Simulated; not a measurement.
# Ca2Be: candidate structures, part 4 of 4

Aim: relax 2 candidate structures of Ca2Be by the same steps and rank them by energy.

DFT PBE, scalar-relativistic, plane waves, PAW.

## Step 9: The relaxation (candidate B)

Contents of input.yaml:

```yaml
crystal:
  lattice:
    - [5.284316286, 0.0, 0.0]
    - [-2.642158143, 4.5763521453, 0.0]
    - [0.0, 0.0, 3.1807754178]
  atoms:
    - { symbol: Ca, position: [0.3333333333, 0.6666666667, 0.5] }
    - { symbol: Ca, position: [0.6666666667, 0.3333333333, 0.5] }
    - { symbol: Be, position: [0.0, 0.0, 0.0] }
basis:
  ecutwfc: 420
kpoints:
  mp_grid: { grid: [12, 12, 14] }
hamiltonian:
  xc: pbe
scf:
  occupations: { method: gaussian, width: 0.1 }
output:
  forces: true
  stress: true
  eigenvalues: true
  write_density: true
  write_potential: true
  elf: true
  volumetric_format: npy
relax:
  adjacent_minimum: "off"
  f_tol: 0.01
  max_steps: 80
  cell: { stress_tol: 0.05 }
```

Command:

```
$ dft run input.yaml --threads 1 --pin off --max-ram 2560MiB --backend cpu --events-out ev --progress --plain --runs-dir out
```

What it wrote (excerpt; [...] marks lines left out):

```text
Warning: RAYON_NUM_THREADS=1 ignored (pool sized by the plan → 1); use --threads N
[...]
Pseudopotentials: kind: paw
Pseudopotential: Ca, paw, valence charge 10, recommended cutoff 420 eV (normal), Ca.paw
Pseudopotential: Be, paw, valence charge 2, recommended cutoff 420 eV (normal), Be.paw
Functional definition: PBE
[...]
Crystal: 3 atoms, lattice volume = 76.920 Å³
[...]
  cell:  # Å, volume = 77.0764 Å³
    - [5.2659796542317014, 0.0, 0.0]
    - [-2.6329898271158507, 4.560472156376648, 0.0]
    - [0.0, 0.0, 3.2094634393323216]
  atoms:
    - { symbol: Ca, position: [0.33333333333333326, 0.6666666666666665, 0.49999999999999994] }
    - { symbol: Ca, position: [0.6666666666666666, 0.33333333333333326, 0.49999999999999994] }
    - { symbol: Be, position: [-7.953771773103432e-36, -2.8056260870914456e-35, 0.0] }
```

It took 48 s on 1 thread of Arm Neoverse V1, shared host; peak memory 0.44 GiB.

The steps of the relaxation:

```csv
step,E - E(step 1) (eV/cell),largest force component (eV/Å),pressure (GPa),volume (Å³)
1,0.0000,0.0000,0.06,76.92
2,-0.0022,0.0000,-0.01,77.10
3,-0.0026,0.0000,0.00,77.08
4,-0.0026,0.0000,0.00,77.08
```

Step 1 is the start. Step 4 repeats the geometry before it on a plane-wave basis chosen anew for that cell, so its energy need not be comparable with the rows above.

|  | before | after | change |
| --- | --- | --- | --- |
| a (Å) | 5.284 | 5.266 | -0.3 % |
| b (Å) | 5.284 | 5.266 | -0.3 % |
| c (Å) | 3.181 | 3.209 | +0.9 % |
| volume (Å³/atom) | 25.64 | 25.69 | +0.2 % |
| shortest distance (Å) | 3.051 | 3.040 | -0.3 % |
| space group (0.01 Å) | P6/mmm | P6/mmm | same |

The run keeps the 24 symmetry operations of the start, so it could not have lowered the symmetry.

Density in a lattice plane of the grid's cell (edges 5.27 and 5.27 Å, at 0.500 of the third edge), which holds Ca.

Ten even steps from ' ' (0.06 e/Å³) to '@' (6.66 e/Å³):
```
                                                
                                                
                    ....                        
              ..::----::..                      
            ::==**##**==..                      
          ::==##@@@@##==..                      
        ..--**@@@@%%++::                        
        ..==**%%##++::..                        
        ..--====--::                            
          ........              ........        
                              ::--====--..      
                          ..::++##%%**==..      
                          ::++%%@@@@**--..      
                        ..==##@@@@##==::        
                        ..==**##**==::          
                        ..::----::..            
                          ....                  
                                                
                                                
                                                
```
Columns run along the first of these edges and rows up along the second, over one cell in 24 and 20 even steps from the bottom left corner. Atoms in the plane (fractional): Ca at (0.33, 0.67), Ca at (0.67, 0.33).

ELF in the same plane.

Ten even steps from ' ' (0.02) to '@' (0.86):
```
++++++++==--::..                ..--====++++++++
++++++==--::      ..::::::..    ..::====++++++++
++++==--..    ..==##%%##**::    ..::====++++++++
====--..  ..==##@@@@@@@@%%==..  ..::======++++==
==--..  ..==%%@@@@@@@@@@%%==..  ..----==========
::..  ..==%%@@@@@@@@@@@@##--    ..::::::::::::::
..    --##@@@@@@%%@@@@@@++..    ....          ..
    ..==%%@@@@@@@@@@@@**::                      
    ..++%%@@@@@@@@@@**::        ..::----::..    
    ..--**%%%%%%**==..      ..==**%%%%%%**--..  
      ..::----::..        ::**@@@@@@@@@@%%++..  
                        ::**@@@@@@@@@@@@%%==..  
....          ....    ..++@@@@@@%%@@@@@@##--    
::::::::::::::::..    --##@@@@@@@@@@@@%%==..  ..
============----..  ..==%%@@@@@@@@@@%%==..  ..--
====++++======::..  ..==%%@@@@@@@@##==..  ..--==
++++++++++====::..    ::**##%%##==..    ..--==++
++++++++++====::..    ..::::::..      ::--==++++
++++++++++====--..                ..::--==++++++
++++++++++====::..              ..::====++++++++
```
Columns run along the first of these edges and rows up along the second, over one cell in 24 and 20 even steps from the bottom left corner. Atoms in the plane (fractional): Ca at (0.33, 0.67), Ca at (0.67, 0.33).

Both are smooth fields of the valence electrons: close to the nuclei they are not physical.

Outside the cores ELF peaks at 0.80 beside Be, off the lines to its neighbours, 1.3 Å from Be.

## Step 10: Changed: occupations.method cold, occupations.width 0.15, eigensolver.kind davidson

Contents of input.yaml:

```yaml
crystal:
  lattice:
    - [5.2659796542, 0.0, 0.0]
    - [-2.6329898271, 4.5604721564, 0.0]
    - [0.0, 0.0, 3.2094634393]
  atoms:
    - { symbol: Ca, position: [0.3333333333, 0.6666666667, 0.5] }
    - { symbol: Ca, position: [0.6666666667, 0.3333333333, 0.5] }
    - { symbol: Be, position: [0.0, 0.0, 0.0] }
basis:
  ecutwfc: 420
kpoints:
  mp_grid: { grid: [12, 12, 14] }
hamiltonian:
  xc: pbe
scf:
  occupations: { method: cold, width: 0.15 }
  eigensolver: { kind: davidson }
output:
  forces: true
  eigenvalues: true
  stress: true
```

Command:

```
$ dft run input.yaml --threads 1 --pin off --max-ram 2560MiB --backend cpu --events-out ev --progress --plain --runs-dir out
```

What it wrote (excerpt; [...] marks lines left out):

```text
Warning: RAYON_NUM_THREADS=1 ignored (pool sized by the plan → 1); use --threads N
[...]
Pseudopotentials: kind: paw
Pseudopotential: Ca, paw, valence charge 10, recommended cutoff 420 eV (normal), Ca.paw
Pseudopotential: Be, paw, valence charge 2, recommended cutoff 420 eV (normal), Be.paw
Functional definition: PBE
[...]
Crystal: 3 atoms, lattice volume = 77.076 Å³
[...]
  atom   3  Be    -0.00000000    -0.00000000     0.00000000
[...]
--- Stress (GPa, compression-positive) ---
       -0.061932      -0.000000       0.000000
       -0.000000      -0.061932       0.000000
        0.000000       0.000000       0.101731
  P = ⅓ Tr σ = -0.0074 GPa (-0.074 kbar)
--- Band table (eV; the first three rows and the last of 152) ---
  k-point 0: bands = ["-35.3076", "-35.1648", "-16.5566", "-16.5566", "-16.0725", "-16.0725", "-16.0362", "-15.9263", "1.1970", "5.8463", "5.8463", "6.7485", "7.7878", "7.9058", "7.9058"]
[...]
```

Run time: 16 s. Hardware: 1 thread of Arm Neoverse V1, shared host; peak memory 0.37 GiB.

| run | ending | energy change | pressure (GPa) | gap (eV) | force (eV/Å) | cycles | time |
| --- | --- | --- | --- | --- | --- | --- | --- |
| step 9 | converged | 0 | 0.0 | 0.00 | 0.00 | - | 48 s |
| variant | converged | +0.1 meV/atom (σ→0) | 0.0 | 0.00 | 0.00 | 7 | 16 s |

Changing the smearing and solver hardly moves the energy: +0.1 meV/atom.

## Step 11: Ranking

This closing draws on all 4 parts.

Formation energies count from the elements, computed with the same settings in runs not shown here.

```
candidate                         start  space group at the end  atoms  volume (Å³/atom)  energy above the lowest (meV/atom)  gap on the mesh (eV)  formation energy (eV/atom)
        B  TbCd2 type (P6/mmm, No. 191)                  P6/mmm      3             25.69                                 0.0                  0.00                      +0.632
        A   AlB2 type (P6/mmm, No. 191)                  P6/mmm      3             25.69                                 0.0                  0.00                      +0.632
```

What this shows: B and A end within 0.1 meV/atom of each other in the same space group, most likely the same structure. The ranking holds among these candidates alone. The lowest formation energy here, +0.63 eV/atom, is positive, so the elements lie lower than the structures tried; another structure of the compound can lie lower.
